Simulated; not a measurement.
# Nb2B3: the cost of one run

Program: an electronic-structure code. Level of theory: DFT PBE, scalar-relativistic, plane waves, PAW. These are calculated values, not measurements.

## 1. Starting point

It takes space group P-6m2 (No. 187, hexagonal). Conventional cell: a = 3.663 Å, b = 3.663 Å, c = 4.498 Å, α = 90.00°, β = 90.00°, γ = 120.00°. Around Nb (site symmetry -6m2) lie 8 B at 2.25 to 2.39 Å. Nb (site symmetry -6m2) is surrounded by 9 B at 2.12 to 2.41 Å. B (site symmetry 3m) is surrounded by 5 B at 2.21 to 2.41 Å and 6 Nb at 2.39 to 2.41 Å. B (site symmetry -6m2) has 5 Nb at 2.12 to 2.25 Å as nearest neighbours.

As a file:

```xyz
5
Lattice="3.6633 0.0000 0.0000 -1.8317 3.1725 0.0000 0.0000 0.0000 4.4984" Properties=species:S:1:pos:R:3 pbc="T T T"
Nb    1.8317    1.0575    2.2492
Nb    0.0000    2.1150    0.0000
B     0.0000    0.0000    3.3531
B     0.0000    0.0000    1.1453
B     1.8317    1.0575    0.0000
```

The cell is invented: species swapped into a database cell of Fe3Ge2 (P-6m2, No. 187), with B on the Fe sites and Nb on the Ge sites. Lengths come from tabulated atomic sizes and are only a guess.

## 2. Probe: one point on a coarse mesh

input.yaml reads:

```yaml
crystal:
  lattice:
    - [3.66331151, 0.0, 0.0]
    - [-1.83165575, 3.17252083, 0.0]
    - [0.0, 0.0, 4.49841379]
  atoms:
    - { symbol: Nb, position: [0.66666667, 0.33333333, 0.5] }
    - { symbol: Nb, position: [0.33333333, 0.66666667, 0.0] }
    - { symbol: B, position: [0.0, 0.0, 0.74540001] }
    - { symbol: B, position: [0.0, 0.0, 0.25459999] }
    - { symbol: B, position: [0.66666667, 0.33333333, 0.0] }
basis:
  ecutwfc: 420
kpoints:
  mp_grid: { grid: [6, 6, 4] }
hamiltonian:
  xc: pbe
scf:
  occupations: { method: gaussian, width: 0.1 }
  lower_state_search: "off"
output:
  forces: true
  stress: true
  eigenvalues: true
```

Run with:

```sh
> dft run input.yaml --threads 1 --pin off --max-ram 2560MiB --backend cpu --events-out ev --progress --plain --runs-dir out
```

Q: Estimate wall time and peak memory on 1 thread of AMD EPYC 7R43 (Zen 3), shared host.

About 1.8 s, with a peak of 0.37 GiB.
